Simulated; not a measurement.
# BeSi: what a guessed cell relaxes into, part 2 of 2

Aim: relax a trial structure of BeSi and see where it ends.

DFT PBE, scalar-relativistic, plane waves, PAW.

## Step 5: Final relaxation

The end of the coarse run is made exact in the group found at a tolerance of 0.06 Å and reduced to its primitive cell.

input.yaml reads:

```yaml
crystal:
  lattice:
    - [2.4680583869, 0.0, 0.0]
    - [-1.2340291934, 2.137401261, 0.0]
    - [0.0, 0.0, 4.9000703216]
  atoms:
    - { symbol: Be, position: [0.0, 0.0, 0.5] }
    - { symbol: Si, position: [0.0, 0.0, 0.0] }
basis:
  ecutwfc: 420
kpoints:
  mp_grid: { grid: [27, 27, 12] }
hamiltonian:
  xc: pbe
scf:
  occupations: { method: gaussian, width: 0.1 }
output:
  forces: true
  stress: true
  eigenvalues: true
  write_density: true
  write_potential: true
  elf: true
  volumetric_format: npy
relax:
  adjacent_minimum: "off"
  f_tol: 0.01
  max_steps: 80
  cell: { stress_tol: 0.05 }
```

Command:

```console
$ dft run input.yaml --threads 1 --pin off --max-ram 2048MiB --backend cpu --events-out ev --progress --plain --runs-dir out
```

The program printed:

```text
Warning: RAYON_NUM_THREADS=1 ignored (pool sized by the plan → 1); use --threads N
Engine: dft, aarch64-unknown-linux-gnu
Pseudopotentials: kind: paw
Pseudopotential: Be, paw, valence charge 2, recommended cutoff 420 eV (normal), Be.paw
Pseudopotential: Si, paw, valence charge 4, recommended cutoff 420 eV (normal), Si.paw
Functional definition: PBE
  parameter kappa = 0.804
  parameter beta = 0.06672455060314922
  exchange = pbe_x(kappa = kappa, mu = beta*pi^2/3)
  correlation = pbe_c(beta = beta)
Crystal: 2 atoms, lattice volume = 25.849 Å³
Basis set: ecut = 420 eV, 479 PW (Γ), exchange–correlation on 36×36×72 points (8 copies of the dense FFT grid, shifted against one another)
Bands: 7, of which v1, the nominal top of the filled ones, is band 3 counted from 1 (2 counted from 0)
Symmetry: 24 space group operations
Space group: P6/mmm (ITA 191), of the structure as read, at distance tolerance 3.0e-5 Å
k-points: 525 of 8748
Non-local potential: Be, projectors of the file, l = 0: 2, l = 1: 2, l = 2: 1
Non-local potential: Si, projectors of the file, l = 0: 2, l = 1: 2, l = 2: 2
PAW form: soft (Blöchl's): semilocal exchange-correlation on the pseudo side does not see the compensation charge
PAW one-centre angular grid: Be, 110 points (default); XC on 64 Gauss nodes
PAW one-centre angular grid: Si, 110 points (default); XC on 64 Gauss nodes
Initial density: superposition of atomic densities (neutral atoms: chi_scale 0, normalization atom), corrected by the library's trained network
Initial wavefunctions: pseudopotential atomic-orbital guess
Functional: x = pbe(κ = 0.804, μ = 0.2195149727645171), c = pbe(β = 0.06672455060314922)
SCF iter   1: F=—  HF=-727.183590 eV  |F-HF|=—  |Δ(HF+E_count)|=         —  Δρ=4.36e-3  dr2=8.12e-3  ethr=1.77e-3  ⟨swp⟩=5.2  Hψ=32379  notcnv=0
preconditioner: auto → none  [metal: Δε(μ)=0.006 eV  Ē_g=10.413 eV  σ=0.100 eV  W_gap=0.03  n_scr=2 (ndim 8)  ℏωp=17.9 eV  f_vac=0.000  D(μ)=0.78/eV (n_scr^D=2)  sad-step TF]
SCF iter   2: F=—  HF=-727.182353 eV  |F-HF|=—  |Δ(HF+E_count)|=   1.24e-3  Δρ=2.48e-3  dr2=2.38e-3  ethr=1.35e-4  ⟨swp⟩=1.0  Hψ=7875  notcnv=0
SCF iter   3: F=—  HF=-727.181915 eV  |F-HF|=—  |Δ(HF+E_count)|=   4.38e-4  Δρ=1.90e-4  dr2=3.84e-5  ethr=3.96e-5  ⟨swp⟩=1.3  Hψ=3947  notcnv=0
SCF iter   4: F=—  HF=-727.181893 eV  |F-HF|=—  |Δ(HF+E_count)|=   2.14e-5  Δρ=1.06e-4  dr2=1.25e-5  ethr=6.41e-7  ⟨swp⟩=2.0  Hψ=4413  notcnv=0
SCF iter   5: F=—  HF=-727.181890 eV  |F-HF|=—  |Δ(HF+E_count)|=   2.98e-6  Δρ=3.43e-5  dr2=1.18e-6  ethr=2.08e-7  ⟨swp⟩=1.1  Hψ=3736  notcnv=0
SCF iter   6: F=-727.181890 eV  HF=-727.181890 eV  |F-HF|=4.30e-8  |Δ(HF+E_count)|=   3.07e-7  Δρ=7.17e-6  dr2=4.84e-8  ethr=1.67e-9  ⟨swp⟩=6.4  Hψ=17750  notcnv=0
SCF 1 converged in 6 iterations: F = -727.181890 eV  dr2 = 4.84e-8
relax step   1: F+E_penalty+E_count = -727.18189015 eV  Δ(F+E_penalty+E_count) = +0.000e0 eV  max|allowed force component| = 5.506e-30 eV/Å  Δτ_max = 0.0000 Å  P = +0.700 GPa  Ω = 25.849 Å³  (6 SCF iters, dr2 threshold 1.00e-7 eV, accepted)
Crystal: 2 atoms, lattice volume = 25.951 Å³
Basis set: ecut = 420 eV, 491 PW (Γ), exchange–correlation on 36×36×72 points (8 copies of the dense FFT grid, shifted against one another)
Initial density: handed on by an earlier stage of this run
Initial wavefunctions: those handed on with the density
iter 1 solved again at ethr=1.91e-6 eV; its pass at ethr=3.10e-3 eV (dr2=1.15e-4 eV) is discarded
SCF iter   1: F=—  HF=-727.182591 eV  |F-HF|=—  |Δ(HF+E_count)|=         —  Δρ=6.12e-4  dr2=1.18e-4  ethr=1.91e-6  ⟨swp⟩=1.0  Hψ=31931  notcnv=0
preconditioner: auto → none  [metal: Δε(μ)=0.018 eV  Ē_g=10.389 eV  σ=0.100 eV  W_gap=0.10  n_scr=2 (ndim 8)  ℏωp=17.9 eV  f_vac=0.000  D(μ)=0.85/eV (n_scr^D=2)]
SCF iter   2: F=—  HF=-727.182538 eV  |F-HF|=—  |Δ(HF+E_count)|=   5.21e-5  Δρ=1.98e-4  dr2=1.46e-5  ethr=1.91e-6  ⟨swp⟩=1.0  Hψ=3695  notcnv=0
SCF iter   3: F=—  HF=-727.182537 eV  |F-HF|=—  |Δ(HF+E_count)|=   1.25e-6  Δρ=1.08e-4  dr2=1.58e-5  ethr=2.43e-7  ⟨swp⟩=2.3  Hψ=4954  notcnv=0
SCF iter   4: F=-727.182534 eV  HF=-727.182534 eV  |F-HF|=1.28e-8  |Δ(HF+E_count)|=   3.66e-6  Δρ=1.09e-5  dr2=1.42e-8  ethr=3.33e-9  ⟨swp⟩=7.6  Hψ=23058  notcnv=0
SCF 2 converged in 4 iterations: F = -727.182534 eV  dr2 = 1.42e-8
relax step   2: F+E_penalty+E_count = -727.18253353 eV  Δ(F+E_penalty+E_count) = -6.434e-4 eV  max|allowed force component| = 5.136e-34 eV/Å  Δτ_max = 0.0000 Å  P = +0.295 GPa  Ω = 25.951 Å³  energy of the carried Pulay correction = -1.550e-5 eV  (4 SCF iters, dr2 threshold 2.00e-7 eV, accepted)
Crystal: 2 atoms, lattice volume = 26.021 Å³
iter 1 solved again at ethr=9.09e-6 eV; its pass at ethr=3.10e-3 eV (dr2=5.46e-4 eV) is discarded
SCF iter   1: F=—  HF=-727.183194 eV  |F-HF|=—  |Δ(HF+E_count)|=         —  Δρ=1.36e-3  dr2=5.65e-4  ethr=9.09e-6  ⟨swp⟩=1.0  Hψ=32251  notcnv=0
preconditioner: auto → none  [metal: Δε(μ)=0.004 eV  Ē_g=10.352 eV  σ=0.100 eV  W_gap=0.02  n_scr=2 (ndim 8)  ℏωp=17.8 eV  f_vac=0.000  D(μ)=0.92/eV (n_scr^D=2)]
SCF iter   2: F=—  HF=-727.183025 eV  |F-HF|=—  |Δ(HF+E_count)|=   1.69e-4  Δρ=4.45e-4  dr2=6.18e-5  ethr=9.09e-6  ⟨swp⟩=1.0  Hψ=3675  notcnv=0
SCF iter   3: F=—  HF=-727.183000 eV  |F-HF|=—  |Δ(HF+E_count)|=   2.54e-5  Δρ=1.72e-4  dr2=3.93e-5  ethr=1.03e-6  ⟨swp⟩=2.3  Hψ=5158  notcnv=0
SCF iter   4: F=-727.182991 eV  HF=-727.182991 eV  |F-HF|=1.10e-9  |Δ(HF+E_count)|=   8.85e-6  Δρ=3.25e-5  dr2=1.55e-7  ethr=3.33e-9  ⟨swp⟩=8.2  Hψ=26306  notcnv=0
SCF 3 converged in 4 iterations: F = -727.182991 eV  dr2 = 1.55e-7
relax step   3: F+E_penalty+E_count = -727.18299084 eV  Δ(F+E_penalty+E_count) = -4.573e-4 eV  max|allowed force component| = 4.109e-33 eV/Å  Δτ_max = 0.0000 Å  P = -0.015 GPa  Ω = 26.021 Å³  energy of the carried Pulay correction = -2.295e-5 eV  (4 SCF iters, dr2 threshold 2.00e-7 eV, accepted)
Initial wavefunctions: pseudopotential atomic-orbital guess (no wavefunctions were taken with the density)
iter 1 solved again at ethr=1.90e-8 eV; its pass at ethr=3.10e-3 eV (dr2=1.14e-6 eV) is discarded
SCF iter   1: F=—  HF=-727.183030 eV  |F-HF|=—  |Δ(HF+E_count)|=         —  Δρ=3.37e-5  dr2=1.58e-7  ethr=1.90e-8  ⟨swp⟩=3.1  Hψ=43773  notcnv=0
preconditioner: auto → none  [metal: Δε(μ)=0.001 eV  Ē_g=10.352 eV  σ=0.100 eV  W_gap=0.01  n_scr=2 (ndim 8)  ℏωp=17.8 eV  f_vac=0.000  D(μ)=0.92/eV (n_scr^D=2)]
SCF iter   2: F=—  HF=-727.183015 eV  |F-HF|=—  |Δ(HF+E_count)|=   1.50e-5  Δρ=1.66e-5  dr2=3.70e-8  ethr=2.63e-9  ⟨swp⟩=1.5  Hψ=4147  notcnv=0
SCF iter   3: F=—  HF=-727.183015 eV  |F-HF|=—  |Δ(HF+E_count)|=   1.47e-8  Δρ=3.97e-6  dr2=1.96e-8  ethr=6.17e-10  ⟨swp⟩=2.3  Hψ=5155  notcnv=0
SCF iter   4: F=—  HF=-727.183015 eV  |F-HF|=—  |Δ(HF+E_count)|=   4.38e-9  Δρ=1.28e-6  dr2=3.43e-10  ethr=3.27e-10  ⟨swp⟩=1.5  Hψ=4114  notcnv=0
SCF iter   5: F=—  HF=-727.183015 eV  |F-HF|=—  |Δ(HF+E_count)|=  1.32e-11  Δρ=4.18e-7  dr2=4.64e-11  ethr=5.72e-12  ⟨swp⟩=2.4  Hψ=5244  notcnv=0
SCF iter   6: F=-727.183015 eV  HF=-727.183015 eV  |F-HF|=1.36e-12  |Δ(HF+E_count)|=  1.14e-11  Δρ=1.12e-7  dr2=2.86e-12  ethr=1.00e-12  ⟨swp⟩=4.9  Hψ=11367  notcnv=0
SCF 4 converged in 6 iterations: F = -727.183015 eV  dr2 = 2.86e-12
relax step   4: F+E_penalty+E_count = -727.18301544 eV  Δ(F+E_penalty+E_count) = -2.459e-5 eV  max|allowed force component| = 2.054e-33 eV/Å  Δτ_max = 0.0000 Å  P = -0.013 GPa  Ω = 26.021 Å³  stress off target by 5.13e-2 GPa  SCF on the basis re-selected at this cell (its energy is not comparable with the rows above)  (6 SCF iters)
basis re-selected at this cell: Δ(F+E_penalty+E_count) = -2.459e-5 eV, ΔP = +0.001 GPa vs the last step (what re-selecting the basis moved, of the pressure what is left beyond the Pulay correction that the steps carried, after the strain that the cell walked since its last selection, with what the two solves' SCF thresholds leave and, on support functions, any second-order correction that the steps lacked; it is no measure of the basis error at this ecutwfc). This SCF's stress stands 5.13e-2 GPa from its target on what of the cell is left free (relax.cell.stress_tol is 5.00e-2 GPa) and its largest allowed force component is 2.05e-33 eV/Å (relax.f_tol is 1.00e-2 eV/Å): not within both, so this SCF does not close the relaxation
Crystal: 2 atoms, lattice volume = 26.012 Å³
iter 1 solved again at ethr=4.28e-8 eV; its pass at ethr=3.10e-3 eV (dr2=2.57e-6 eV) is discarded
SCF iter   1: F=—  HF=-727.183035 eV  |F-HF|=—  |Δ(HF+E_count)|=         —  Δρ=9.60e-5  dr2=2.67e-6  ethr=4.28e-8  ⟨swp⟩=1.1  Hψ=31865  notcnv=0
preconditioner: auto → none  [metal: Δε(μ)=0.008 eV  Ē_g=10.352 eV  σ=0.100 eV  W_gap=0.05  n_scr=2 (ndim 8)  ℏωp=17.8 eV  f_vac=0.000  D(μ)=0.93/eV (n_scr^D=2)]
SCF iter   2: F=—  HF=-727.183019 eV  |F-HF|=—  |Δ(HF+E_count)|=   1.58e-5  Δρ=3.16e-5  dr2=2.74e-7  ethr=4.28e-8  ⟨swp⟩=1.0  Hψ=3675  notcnv=0
SCF iter   3: F=-727.183019 eV  HF=-727.183019 eV  |F-HF|=1.17e-9  |Δ(HF+E_count)|=   7.22e-8  Δρ=3.26e-6  dr2=2.99e-9  ethr=1.10e-10  ⟨swp⟩=5.7  Hψ=16848  notcnv=0
SCF 5 converged in 3 iterations: F = -727.183019 eV  dr2 = 2.99e-9
relax step   5: F+E_penalty+E_count = -727.18301904 eV  Δ(F+E_penalty+E_count) = -3.601e-6 eV  max|allowed force component| = 3.081e-33 eV/Å  Δτ_max = 0.0000 Å  P = +0.014 GPa  Ω = 26.012 Å³  energy of the carried Pulay correction = +1.769e-6 eV  (3 SCF iters, dr2 threshold 6.59e-9 eV, accepted)
iter 1 solved again at ethr=2.48e-8 eV; its pass at ethr=3.10e-3 eV (dr2=1.49e-6 eV) is discarded
SCF iter   1: F=—  HF=-727.183033 eV  |F-HF|=—  |Δ(HF+E_count)|=         —  Δρ=4.13e-6  dr2=4.18e-9  ethr=2.48e-8  ⟨swp⟩=3.1  Hψ=43704  notcnv=0
SCF iter   2: F=—  HF=-727.183018 eV  |F-HF|=—  |Δ(HF+E_count)|=   1.55e-5  Δρ=1.93e-6  dr2=1.94e-9  ethr=6.97e-11  ⟨swp⟩=2.0  Hψ=5306  notcnv=0
SCF iter   3: F=—  HF=-727.183018 eV  |F-HF|=—  |Δ(HF+E_count)|=  3.40e-10  Δρ=1.11e-6  dr2=3.49e-10  ethr=3.24e-11  ⟨swp⟩=1.7  Hψ=4152  notcnv=0
SCF iter   4: F=—  HF=-727.183018 eV  |F-HF|=—  |Δ(HF+E_count)|=  4.47e-11  Δρ=4.10e-7  dr2=2.81e-11  ethr=5.82e-12  ⟨swp⟩=1.7  Hψ=4488  notcnv=0
SCF iter   5: F=-727.183018 eV  HF=-727.183018 eV  |F-HF|=6.82e-13  |Δ(HF+E_count)|=  4.55e-12  Δρ=1.57e-7  dr2=5.14e-12  ethr=1.00e-12  ⟨swp⟩=4.8  Hψ=11191  notcnv=0
SCF 6 converged in 5 iterations: F = -727.183018 eV  dr2 = 5.14e-12
relax step   6: F+E_penalty+E_count = -727.18301750 eV  Δ(F+E_penalty+E_count) = +1.535e-6 eV  max|allowed force component| = 9.549e-34 eV/Å  Δτ_max = 0.0000 Å  P = +0.014 GPa  Ω = 26.012 Å³  stress off target by 1.49e-2 GPa  SCF on the basis re-selected at this cell (its energy is not comparable with the rows above)  (5 SCF iters)
basis re-selected at this cell: Δ(F+E_penalty+E_count) = +1.535e-6 eV, ΔP = -0.000 GPa vs the last step (what re-selecting the basis moved, of the pressure what is left beyond the Pulay correction that the steps carried, after the strain that the cell walked since its last selection, with what the two solves' SCF thresholds leave and, on support functions, any second-order correction that the steps lacked; it is no measure of the basis error at this ecutwfc). This SCF's stress stands 1.49e-2 GPa from its target on what of the cell is left free (relax.cell.stress_tol is 5.00e-2 GPa) and its largest allowed force component is 9.55e-34 eV/Å (relax.f_tol is 1.00e-2 eV/Å): within both
SCF converged after 5 iterations
Free energy (F): -727.183018 eV
Harris-Foulkes:  -727.183018 eV  (|F-HF|=6.82e-13)
Internal energy: -727.178359 eV  (E = F + TS)
E sigma→0 (E₀):  -727.180688 eV
Entropy (-TS):   -0.004658 eV (-2.329 meV/atom)
Fermi energy:    7.734954 eV
--- Per-component energies (eV) ---
  E_band       = 16.974358
  E_kinetic    = 59.160221
  E_local      = -16.019721  (includes V_loc(G=0)·N_el)
  E_nonlocal   = 30.470268
  E_hartree    = 6.906969
  E_xc         = -74.518851
  E_vxc        = -66.993762  (∫ρ·V_xc dr)
  E_paw        = -571.850451  (= ΣΔE_a)
  E_vpaw       = -3.456593  (= ΣTr[D̂ρ^β])
  E_aug_tail   = 0.000006  (compensation charges beyond the density's cutoff)
  E_ewald      = -161.326801
  E_smearing   = -0.004658  (= −TS)
  E_closure    = 0.000000  (closes the sum)
  Σ components = -727.183018   (vs F -727.183018, Δ=0.00e0)
--- Forces (eV/Å), atoms counted from 1 ---
  atom   1  Be     0.00000000     0.00000000     0.00000000
  atom   2  Si     0.00000000     0.00000000     0.00000000
  max |Σ_I F_I| component: 4.11e-33 eV/Å
--- Stress (GPa, compression-positive) ---
        0.013606       0.000000       0.000000
        0.000000       0.013606      -0.000000
        0.000000      -0.000000       0.014946
  P = ⅓ Tr σ = 0.0141 GPa (0.141 kbar)
--- Band table (eV; the first three rows and the last of 525) ---
  k-point 0: bands = ["-5.5528", "1.7602", "2.7831", "16.7998", "18.8216", "21.1080", "21.1080"]
  k-point 1: bands = ["-5.5403", "1.3555", "3.2852", "15.9032", "19.7433", "21.1388", "21.1388"]
  k-point 2: bands = ["-5.5052", "0.7613", "4.1734", "14.4581", "21.2308", "21.2308", "21.2545"]
  k-point 524: bands = ["4.4923", "4.4923", "5.1906", "8.3284", "8.3284", "8.9270", "16.5622"]
--- Relaxed structure (4 steps of the walk, 4 accepted, 2 SCFs on fresh bases) ---
  F+E_penalty+E_count = -727.18301750 eV   max|allowed force component| = 9.549e-34 eV/Å   (the final SCF, on the basis selected at the relaxed cell)
  cell:  # Å, volume = 26.0120 Å³
    - [2.482527862741966, -2.9036789129366206e-11, -3.536747008462278e-33]
    - [-1.2412639313458365, 2.149932194751749, 2.418082270636388e-33]
    - [-6.968643417291872e-33, 1.4894810357570415e-33, 4.873661089979841]
  atoms:
    - { symbol: Be, position: [7.905511514169018e-35, -5.4263142523426604e-36, 0.5] }
    - { symbol: Si, position: [-7.905511514169034e-35, 5.426314252342633e-36, -1.0235450175887994e-37] }
```

Wall time 45 s (1 thread of Arm Neoverse V1, shared host); peak memory 0.42 GiB.

The steps of the relaxation:

| step | energy from step 1 (eV/cell) | largest force component (eV/Å) | pressure (GPa) | volume (Å³) |
| --- | --- | --- | --- | --- |
| 1 | 0.0000 | 0.0000 | 0.70 | 25.85 |
| 2 | -0.0006 | 0.0000 | 0.29 | 25.95 |
| 3 | -0.0011 | 0.0000 | -0.01 | 26.02 |
| 4 | -0.0011 | 0.0000 | -0.01 | 26.02 |
| 5 | -0.0011 | 0.0000 | 0.01 | 26.01 |
| 6 | -0.0011 | 0.0000 | 0.01 | 26.01 |

Step 1 is the start. Steps 4, 6 each repeat the geometry before them on a plane-wave basis chosen anew, so the energy can jump there without any move.

|  | before | after | change |
| --- | --- | --- | --- |
| a (Å) | 2.468 | 2.483 | +0.6 % |
| b (Å) | 2.468 | 2.483 | +0.6 % |
| c (Å) | 4.900 | 4.874 | -0.5 % |
| volume (Å³/atom) | 12.92 | 13.01 | +0.6 % |
| shortest distance (Å) | 2.450 | 2.437 | -0.5 % |
| space group (0.01 Å) | P6/mmm | P6/mmm | same |

The run keeps the 24 symmetry operations of the start, so it could not have lowered the symmetry.

Density in a lattice plane of the grid's cell (edges 2.48 and 4.87 Å, at 0.000 of the third edge), which holds Be and Si.

Ten even steps from '0' (0.05 e/Å³) to '9' (0.43 e/Å³):
```
125898889852
567877677876
888765456788
876543334567
665432223456
554322222345
444332223344
333333233333
123333333332
012343334321
123333333332
333333233333
444332223344
554322222345
665432223456
876543334567
888765456788
567877677876
125898889852
014899999841
```
Columns run along the first of these edges and rows up along the second, over one cell in 12 and 20 even steps from the bottom left corner. Atoms in the plane (fractional): Be at (0.00, 0.50), Si at (1.00, 1.00).

ELF in the same plane.

Ten even steps from '0' (0.00) to '9' (0.84):
```
544678787644
556777677765
888765456788
998753335789
998643234689
987643334678
666554445566
113566666531
001367776310
000368886300
001367776310
113566666531
666554445566
987643334678
998643234689
998753335789
888765456788
556777677765
544678787644
853688888635
```
Columns run along the first of these edges and rows up along the second, over one cell in 12 and 20 even steps from the bottom left corner. Atoms in the plane (fractional): Be at (0.00, 0.50), Si at (1.00, 1.00).

Both are smooth fields of the valence electrons: close to the nuclei they are not physical.

Outside the cores ELF peaks at 0.84 on the Si–Be line, 1.0 Å from Si; 0.72 on the Si–Si line, 1.0 Å from Si; 0.70 on the Be–Be line, 1.3 Å from Be.

## Step 6: Variant: ecutrho_ratio 8, dr2_threshold 1.0e-09

input.yaml reads:

```yaml
crystal:
  lattice:
    - [2.4825278627, 0.0, 0.0]
    - [-1.2412639313, 2.1499321948, 0.0]
    - [0.0, 0.0, 4.87366109]
  atoms:
    - { symbol: Be, position: [0.0, 0.0, 0.5] }
    - { symbol: Si, position: [0.0, 0.0, 0.0] }
basis:
  ecutwfc: 420
  ecutrho_ratio: 8
kpoints:
  mp_grid: { grid: [27, 27, 12] }
hamiltonian:
  xc: pbe
scf:
  occupations: { method: gaussian, width: 0.1 }
  convergence: { dr2_threshold: 1.0e-09 }
output:
  forces: true
  eigenvalues: true
  stress: true
```

Command:

```console
$ dft run input.yaml --threads 1 --pin off --max-ram 2048MiB --backend cpu --events-out ev --progress --plain --runs-dir out
```

The program printed, shortened:

```text
Warning: output.stress: scf.convergence.dr2_threshold = 1e-9 eV is looser than the 2e-10 eV advised for a printed stress (1e-10 eV for each atom of the cell: 2). What an SCF threshold leaves in a stress goes as its square root, and in the free energy as the threshold itself, and one [...]
Warning: RAYON_NUM_THREADS=1 ignored (pool sized by the plan → 1); use --threads N
[...]
[... 4 set-up lines as earlier in the session ...]
[...]
Crystal: 2 atoms, lattice volume = 26.012 Å³
Basis set: ecut = 420 eV, 491 PW (Γ), exchange–correlation on 48×48×96 points (8 copies of the dense FFT grid, shifted against one another)
Bands: 7, of which v1, the nominal top of the filled ones, is band 3 counted from 1 (2 counted from 0)
[... 2 set-up lines as earlier in the session ...]
k-points: 525 of 8748
[...]
SCF iter   1: F=—  HF=-727.184852 eV  |F-HF|=—  |Δ(HF+E_count)|=         —  Δρ=4.27e-3  dr2=8.98e-3  ethr=1.77e-3  ⟨swp⟩=5.2  Hψ=32344  notcnv=0
[...]
SCF iter   7: F=-727.183018 eV  HF=-727.183018 eV  |F-HF|=4.14e-11  |Δ(HF+E_count)|=   1.71e-9  Δρ=4.33e-7  dr2=7.08e-11  ethr=1.67e-11  ⟨swp⟩=4.8  Hψ=11360  notcnv=0
[...]
SCF converged after 7 iterations
Free energy (F): -727.183018 eV
[...]
E sigma→0 (E₀):  -727.180689 eV
Entropy (-TS):   -0.004658 eV (-2.329 meV/atom)
Fermi energy:    7.734955 eV
[...]
--- Forces (eV/Å), atoms counted from 1 ---
  atom   1  Be     0.00000000    -0.00000000     0.00000000
  atom   2  Si    -0.00000000     0.00000000     0.00000000
[...]
--- Stress (GPa, compression-positive) ---
        0.013672      -0.000000       0.000000
       -0.000000       0.013672       0.000000
        0.000000       0.000000       0.014986
  P = ⅓ Tr σ = 0.0141 GPa (0.141 kbar)
--- Band table (eV; the first three rows and the last of 525) ---
  k-point 0: bands = ["-5.5528", "1.7602", "2.7831", "16.7998", "18.8216", "21.1080", "21.1080"]
[...]
```

It took 6.3 s on 1 thread of Arm Neoverse V1, shared host; peak memory 0.39 GiB.

| run | ending | energy change | pressure (GPa) | gap (eV) | force (eV/Å) | cycles | time |
| --- | --- | --- | --- | --- | --- | --- | --- |
| step 5 | converged | 0 | 0.0 | 0.00 | 0.00 | - | 45 s |
| variant | converged | 0.0 meV/atom | 0.0 | 0.00 | 0.00 | 7 | 6.3 s |

Changing the numerical grids and convergence setting hardly moves the energy: 0.0 meV/atom.

## Step 7: Summary of results

This closing draws on all 2 parts. Changes of volume or cell count from the first structure of part 1.

| quantity | value |
| --- | --- |
| symmetry at the end (tolerance 0.05 Å) | space group P6/mmm (No. 191) |
| conventional cell | a = 2.483 Å, b = 2.483 Å, c = 4.874 Å, α = 90.00°, β = 90.00°, γ = 120.00° |
| volume | 13.01 Å³/atom |
| energy over the elements | +0.70 eV/atom |
| gap on the mesh | none (metal) |

The space group P6/mmm (No. 191) is kept, and the volume per atom grows by 15.1 % from the first guess. With a positive formation energy it can't be a ground state. No finished test with a distortion of lower symmetry is shown, so the end may be a saddle point.
